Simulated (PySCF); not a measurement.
# Ways to converge the SCF of CsBr

The same problem is solved with other solver options, one edit a run.

Computed with PySCF 2.14.0. Level: each script names its method and basis.

4 further runs of the same task are left out: 1 for a known fault of the program, 3 that didn't finish.

### 1 The starting structure

CsBr: 2 atoms, charge 0, spin multiplicity 1.

Bond lengths: Cs1–Br2 3.242 Å.

### 2 Base script

input.py

```python
from pyscf import gto, scf, mp

mol = gto.M(
    atom='Cs 0 0 0; Br 0 0 3.242',
    basis='crenbl',
    ecp={'Cs': 'crenbl', 'Br': 'crenbl'},
    charge=0,
    spin=0,
    verbose=4,
)
mf = scf.RHF(mol)
mf.kernel()
mp.MP2(mf).kernel()
mf.dip_moment()
print('orbital energies (hartree):', mf.mo_energy[..., max(0, mol.nelec[1]-3):mol.nelec[0]+3].round(4))
```

Started as:

```sh
$ OMP_NUM_THREADS=1 python input.py
```

Its log is not repeated here.

In short: E(SCF) = -173.041590 Eh, 9 cycles, E(MP2) − E(SCF) = -0.41518 Eh, μ = 12.68 D (of the SCF density).

The bond length is a typed value, not an optimised one.

### 3 Smearing width 0.001 hartree

Edit 1 changes smearing width: none → 0.001 hartree; step after the SCF: mp2 → none.

Changes to input.py since step 2:

```diff
@@ -1,2 +1,2 @@
-from pyscf import gto, scf, mp
+from pyscf import gto, scf
 
@@ -11,4 +11,4 @@
 mf = scf.RHF(mol)
+mf = scf.addons.smearing_(mf, sigma=0.001, method='fermi')
 mf.kernel()
-mp.MP2(mf).kernel()
 mf.dip_moment()
```

Started as:

```sh
$ OMP_NUM_THREADS=1 python input.py
```

Output:

```text
PySCF version 2.14.0

[INPUT] verbose = 4
[INPUT] num. atoms = 2
[INPUT] num. electrons = 26
[INPUT] charge = 0
[INPUT] spin (= nelec alpha-beta = 2S) = 0
[INPUT] symmetry False subgroup None
[INPUT] Mole.unit = angstrom
[INPUT] Symbol           X                Y                Z      unit          X                Y                Z       unit  Magmom
[INPUT]  1 Cs     0.000000000000   0.000000000000   0.000000000000 AA    0.000000000000   0.000000000000   0.000000000000 Bohr   0.0
[INPUT]  2 Br     0.000000000000   0.000000000000   3.242000000000 AA    0.000000000000   0.000000000000   6.126492095840 Bohr   0.0

nuclear repulsion = 24.9735081032573
number of shells = 24
number of NR pGTOs = 72
number of NR cGTOs = 72
basis = crenbl
ecp = {'Cs': 'crenbl', 'Br': 'crenbl'}

******** <class 'pyscf.scf.smearing.SmearingRHF'> ********
method = SmearingRHF
initial guess = minao
damping factor = 0
level_shift factor = 0
DIIS = <class 'pyscf.scf.diis.CDIIS'>
diis_start_cycle = 1
diis_space = 8
diis_damp = 0
SCF conv_tol = 1e-09
SCF conv_tol_grad = None
SCF max_cycles = 50
direct_scf = True
direct_scf_tol = 1e-13
Set gradient conv threshold to 3.16228e-05
Initial guess from minao.
init E= -148.423721562058
    sigma = 0.001  Optimized mu = -0.425281844478  entropy = -0
    Total E(T) = -172.969711181715  Free energy = -172.969711181715  E0 = -172.969711181715
cycle= 1 E= -172.969711181715  delta_E= -24.5  |g|= 0.763  |ddm|=   17
    sigma = 0.001  Optimized mu = -0.081610721726  entropy = -0
    Total E(T) = -173.037750634169  Free energy = -173.037750634169  E0 = -173.037750634169
cycle= 2 E= -173.037750634169  delta_E= -0.068  |g|= 0.224  |ddm|= 0.66
    sigma = 0.001  Optimized mu = -0.191912428031  entropy = -0
    Total E(T) = -173.041390199594  Free energy = -173.041390199594  E0 = -173.041390199594
cycle= 3 E= -173.041390199594  delta_E= -0.00364  |g|= 0.0377  |ddm|= 0.153
    sigma = 0.001  Optimized mu = -0.216183747644  entropy = -0
    Total E(T) = -173.041578372816  Free energy = -173.041578372816  E0 = -173.041578372816
cycle= 4 E= -173.041578372816  delta_E= -0.000188  |g|= 0.0031  |ddm|= 0.0616
    sigma = 0.001  Optimized mu = -0.211496570824  entropy = -0
    Total E(T) = -173.041588876269  Free energy = -173.041588876269  E0 = -173.041588876269
cycle= 5 E= -173.041588876269  delta_E= -1.05e-05  |g|= 0.00133  |ddm|= 0.0174
    sigma = 0.001  Optimized mu = -0.213169898087  entropy = -0
    Total E(T) = -173.041589616908  Free energy = -173.041589616908  E0 = -173.041589616908
cycle= 6 E= -173.041589616908  delta_E= -7.41e-07  |g|= 0.000122  |ddm|= 0.0039
    sigma = 0.001  Optimized mu = -0.213196289562  entropy = -0
    Total E(T) = -173.04158965045  Free energy = -173.04158965045  E0 = -173.04158965045
cycle= 7 E= -173.04158965045  delta_E= -3.35e-08  |g|= 4.24e-05  |ddm|= 0.000706
    sigma = 0.001  Optimized mu = -0.213187029499  entropy = -0
    Total E(T) = -173.041589652281  Free energy = -173.041589652281  E0 = -173.041589652281
cycle= 8 E= -173.041589652281  delta_E= -1.83e-09  |g|= 6.85e-06  |ddm|= 0.000162
    sigma = 0.001  Optimized mu = -0.213187038113  entropy = -0
    Total E(T) = -173.041589652405  Free energy = -173.041589652405  E0 = -173.041589652405
cycle= 9 E= -173.041589652405  delta_E= -1.24e-10  |g|= 1.15e-06  |ddm|= 4.98e-05
    sigma = 0.001  Optimized mu = -0.213186915821  entropy = -0
    Total E(T) = -173.04158965241  Free energy = -173.04158965241  E0 = -173.04158965241
Extra cycle  E= -173.04158965241  delta_E= -4.77e-12  |g|= 4.08e-07  |ddm|= 6.23e-06
converged SCF energy = -173.04158965241
Dipole moment(X, Y, Z, Debye): -0.00000,  0.00000, -12.68303
orbital energies (hartree): [-0.3022 -0.2958 -0.2958 -0.0104  0.013   0.013 ]
```

Wall time 0.8 s (1 thread of Intel Xeon Platinum 8488C, shared host).

This run: E(SCF) = -173.041590 Eh (no change), 9 cycles, μ = 12.68 D.

The energy is that at the smeared occupations, without the entropy term.

### 4 Second-order solver on

Edit 2 changes second-order solver: off → on.

Changes to input.py since step 2:

```diff
@@ -11,2 +11,3 @@
 mf = scf.RHF(mol)
+mf = mf.newton()
 mf.kernel()
```

Started as:

```sh
$ OMP_NUM_THREADS=1 python input.py
```

Output:

```text
[... 20 set-up lines left out, the same as in an earlier log ...]
******** <class 'pyscf.soscf.newton_ah.SecondOrderRHF'> ********
method = SecondOrderRHF
[... 12 set-up lines left out, the same as in an earlier log ...]
******** <class 'pyscf.scf.hf.RHF'> Newton solver flags ********
SCF tol = 1e-09
conv_tol_grad = None
max. SCF cycles = 50
[... 2 set-up lines left out, the same as in an earlier log ...]
max_cycle_inner = 12
max_stepsize = 0.05
ah_start_tol = 1e+09
ah_level_shift = 0
ah_conv_tol = 1e-12
ah_lindep = 1e-14
ah_start_cycle = 1
ah_max_cycle = 40
ah_grad_trust_region = 2.5
kf_interval = 4
kf_trust_region = 5
canonicalization = True
Set conv_tol_grad to 3.16228e-05
[... 1 set-up line left out, the same as in an earlier log ...]
  HOMO = -0.520514875379557  LUMO = -0.129576838116229  gap/eV = 10.63797
Initial guess E= -172.969711181715  |g|= 1.15772
macro= 0  E= -173.041572118694  delta_E= -0.0718609  |g|= 0.0382036  3 KF 9 JK
macro= 1  E= -173.041589652407  delta_E= -1.75337e-05  |g|= 0.000443259  2 KF 8 JK
macro= 2  E= -173.041589652407  delta_E= -5.68434e-14  |g|= 7.10699e-06  1 KF 2 JK
Canonicalize SCF orbitals
macro X = 3  E=-173.041589652407  |g|= 7.10699e-06  total 7 KF 23 JK
converged SCF energy = -173.041589652407

******** <class 'pyscf.mp.mp2.RMP2'> ********
nocc = 13, nmo = 72
E(RMP2) = -173.456773665335  E_corr = -0.415184012927694
E(SCS-RMP2) = -173.425971152044  E_corr = -0.384381499637052
E_corr(same-spin) = -0.131353056780209
E_corr(oppo-spin) = -0.283830956147486
Dipole moment(X, Y, Z, Debye): -0.00000,  0.00000, -12.68303
orbital energies (hartree): [-0.3022 -0.2958 -0.2958 -0.0104  0.013   0.013 ]
```

Wall time 1 s (1 thread of Intel Xeon Platinum 8488C, shared host).

Result: E(SCF) = -173.041590 Eh (no change), 3 macro-iterations, E(MP2) − E(SCF) = -0.41518 Eh, μ = 12.68 D (of the SCF density).

### 5 Smearing width 0.01 hartree

Edit 3 changes smearing width: none → 0.01 hartree; step after the SCF: mp2 → none.

Changes to input.py since step 2:

```diff
@@ -1,2 +1,2 @@
-from pyscf import gto, scf, mp
+from pyscf import gto, scf
 
@@ -11,4 +11,4 @@
 mf = scf.RHF(mol)
+mf = scf.addons.smearing_(mf, sigma=0.01, method='fermi')
 mf.kernel()
-mp.MP2(mf).kernel()
 mf.dip_moment()
```

Started as:

```sh
$ OMP_NUM_THREADS=1 python input.py
```

Output:

```text
[... 36 set-up lines left out, the same as in an earlier log ...]
init E= -148.423721562058
    sigma = 0.01  Optimized mu = -0.319714313776  entropy = 4.54793494649e-07
    Total E(T) = -172.969711178779  Free energy = -172.969711183327  E0 = -172.969711181053
cycle= 1 E= -172.969711178779  delta_E= -24.5  |g|= 0.763  |ddm|=   17
    sigma = 0.01  Optimized mu = -0.131130568428  entropy = 0.000759365492399
    Total E(T) = -173.037742054323  Free energy = -173.037749647978  E0 = -173.03774585115
cycle= 2 E= -173.037742054323  delta_E= -0.068  |g|= 0.224  |ddm|= 0.66
    sigma = 0.01  Optimized mu = -0.147334206835  entropy = 9.26942142913e-05
    Total E(T) = -173.041389312697  Free energy = -173.041390239639  E0 = -173.041389776168
cycle= 3 E= -173.041389312697  delta_E= -0.00365  |g|= 0.0377  |ddm|= 0.153
    sigma = 0.01  Optimized mu = -0.149769677388  entropy = 6.87661128129e-05
    Total E(T) = -173.041577729187  Free energy = -173.041578416848  E0 = -173.041578073017
cycle= 4 E= -173.041577729187  delta_E= -0.000188  |g|= 0.00309  |ddm|= 0.0616
    sigma = 0.01  Optimized mu = -0.149089422951  entropy = 7.20976629666e-05
    Total E(T) = -173.041588200119  Free energy = -173.041588921095  E0 = -173.041588560607
cycle= 5 E= -173.041588200119  delta_E= -1.05e-05  |g|= 0.00133  |ddm|= 0.0174
    sigma = 0.01  Optimized mu = -0.149413287033  entropy = 6.9257599844e-05
    Total E(T) = -173.0415889688  Free energy = -173.041589661376  E0 = -173.041589315088
cycle= 6 E= -173.0415889688  delta_E= -7.69e-07  |g|= 0.000122  |ddm|= 0.0039
    sigma = 0.01  Optimized mu = -0.149419498209  entropy = 6.9199896834e-05
    Total E(T) = -173.041589002924  Free energy = -173.041589694922  E0 = -173.041589348923
cycle= 7 E= -173.041589002924  delta_E= -3.41e-08  |g|= 4.24e-05  |ddm|= 0.000706
    sigma = 0.01  Optimized mu = -0.149418105083  entropy = 6.919518008e-05
    Total E(T) = -173.041589004801  Free energy = -173.041589696753  E0 = -173.041589350777
cycle= 8 E= -173.041589004801  delta_E= -1.88e-09  |g|= 6.85e-06  |ddm|= 0.000162
    sigma = 0.01  Optimized mu = -0.14941777222  entropy = 6.91982001977e-05
    Total E(T) = -173.041589004895  Free energy = -173.041589696877  E0 = -173.041589350886
cycle= 9 E= -173.041589004895  delta_E= -9.38e-11  |g|= 1.15e-06  |ddm|= 4.98e-05
    sigma = 0.01  Optimized mu = -0.149417750944  entropy = 6.91979017315e-05
    Total E(T) = -173.041589004903  Free energy = -173.041589696882  E0 = -173.041589350892
Extra cycle  E= -173.041589004903  delta_E= -7.7e-12  |g|= 4.09e-07  |ddm|= 6.23e-06
converged SCF energy = -173.041589004903
Dipole moment(X, Y, Z, Debye):  0.00000,  0.00000, -12.68299
orbital energies (hartree): [-0.3022 -0.2958 -0.2958 -0.0104  0.013   0.013 ]
```

Wall time 0.81 s (1 thread of Intel Xeon Platinum 8488C, shared host).

Result: E(SCF) = -173.041589 Eh (no change), 9 cycles, μ = 12.68 D.

The energy is that at the smeared occupations, without the entropy term.

### 6 Convergence threshold 1e-05 hartree

Edit 4 changes convergence threshold: default → 1e-05 hartree.

Changes to input.py since step 2:

```diff
@@ -11,2 +11,3 @@
 mf = scf.RHF(mol)
+mf.conv_tol = 1e-05
 mf.kernel()
```

Started as:

```sh
$ OMP_NUM_THREADS=1 python input.py
```

Output:

```text
[... 20 set-up lines left out, the same as in an earlier log ...]
******** <class 'pyscf.scf.hf.RHF'> ********
method = RHF
[... 7 set-up lines left out, the same as in an earlier log ...]
SCF conv_tol = 1e-05
[... 4 set-up lines left out, the same as in an earlier log ...]
Set gradient conv threshold to 0.00316228
[... 1 set-up line left out, the same as in an earlier log ...]
init E= -148.423721562058
  HOMO = -0.520514875379557  LUMO = -0.129576838116229  gap/eV = 10.63797
cycle= 1 E= -172.969711181715  delta_E= -24.5  |g|= 1.16  |ddm|=   17
  HOMO = -0.252045888490544  LUMO = -0.0186086742734695  gap/eV = 6.35215
cycle= 2 E= -173.037750634169  delta_E= -0.068  |g|= 0.268  |ddm|= 0.66
  HOMO = -0.29066505529934  LUMO = -0.0115236458935737  gap/eV = 7.59582
cycle= 3 E= -173.041390199594  delta_E= -0.00364  |g|= 0.0465  |ddm|= 0.153
  HOMO = -0.296266956499961  LUMO = -0.0107003425630139  gap/eV = 7.77066
cycle= 4 E= -173.041578372816  delta_E= -0.000188  |g|= 0.00455  |ddm|= 0.0616
  HOMO = -0.295037679966799  LUMO = -0.0105108281683717  gap/eV = 7.74237
cycle= 5 E= -173.041588876269  delta_E= -1.05e-05  |g|= 0.00143  |ddm|= 0.0174
  HOMO = -0.295779505783945  LUMO = -0.0103935028297464  gap/eV = 7.76575
cycle= 6 E= -173.041589616908  delta_E= -7.41e-07  |g|= 0.000178  |ddm|= 0.0039
  HOMO = -0.295781043780627  LUMO = -0.0103930414535767  gap/eV = 7.76580
Extra cycle  E= -173.041589646836  delta_E= -2.99e-08  |g|= 6.71e-05  |ddm|= 0.000555
converged SCF energy = -173.041589646836

******** <class 'pyscf.mp.mp2.RMP2'> ********
nocc = 13, nmo = 72
E(RMP2) = -173.456772735573  E_corr = -0.415183088736875
E(SCS-RMP2) = -173.425970263054  E_corr = -0.38438061621824
E_corr(same-spin) = -0.13135279646078
E_corr(oppo-spin) = -0.283830292276095
Dipole moment(X, Y, Z, Debye): -0.00000, -0.00000, -12.68357
orbital energies (hartree): [-0.3022 -0.2958 -0.2958 -0.0104  0.013   0.013 ]
```

It took 0.9 s on 1 thread of Intel Xeon Platinum 8488C, shared host.

Outcome: E(SCF) = -173.041590 Eh (no change), 6 cycles, E(MP2) − E(SCF) = -0.41518 Eh, μ = 12.68 D (of the SCF density).

### 7 All runs together

| run | E(SCF) (hartree) | from base (eV) | cycles | gap (eV) | SCF dipole (D) | after the SCF |
| --- | --- | --- | --- | --- | --- | --- |
| base | -173.041590 | 0 | 9 | 7.77 | 12.68 | MP2 correlation -11.298 eV |
| smearing width 0.001 hartree | -173.041590 | 0.0000 | 9 | n/a | 12.68 | n/a |
| second-order solver on | -173.041590 | 0.0000 | 3 macro | 7.77 | 12.68 | MP2 correlation -11.298 eV |
| smearing width 0.01 hartree | -173.041589 | 0.0000 | 9 | n/a | 12.68 | n/a |
| convergence threshold 1e-05 hartree | -173.041590 | 0.0000 | 6 | 7.77 | 12.68 | MP2 correlation -11.298 eV |

Wall time on 1 thread of Intel Xeon Platinum 8488C, shared host, start-up included: base 1 s; smearing width 0.001 hartree 0.8 s; second-order solver on 1 s; smearing width 0.01 hartree 0.81 s; convergence threshold 1e-05 hartree 0.9 s.

Distance from each run's final energy (log10 hartree) by cycle:

| run | cycle 1 | cycle 2 | cycle 3 | cycle 5 | cycle 8 | cycle 12 |
| --- | --- | --- | --- | --- | --- | --- |
| base | -1.1 | -2.4 | -3.7 | -6.1 | -9.9 | done |
| smearing width 0.001 hartree | -1.1 | -2.4 | -3.7 | -6.1 | -9.9 | done |
| second-order solver on | -4.8 | < -11 | < -11 | done | done | done |
| smearing width 0.01 hartree | -1.1 | -2.4 | -3.7 | -6.1 | -10.0 | done |
| convergence threshold 1e-05 hartree | -1.1 | -2.4 | -3.7 | -6.1 | done | done |

With smearing width 0.001 hartree or second-order solver on or smearing width 0.01 hartree or convergence threshold 1e-05 hartree the SCF ends at the base energy. With smearing width 0.001 hartree, smearing width 0.01 hartree the path hardly changes: 9 cycles against 9.
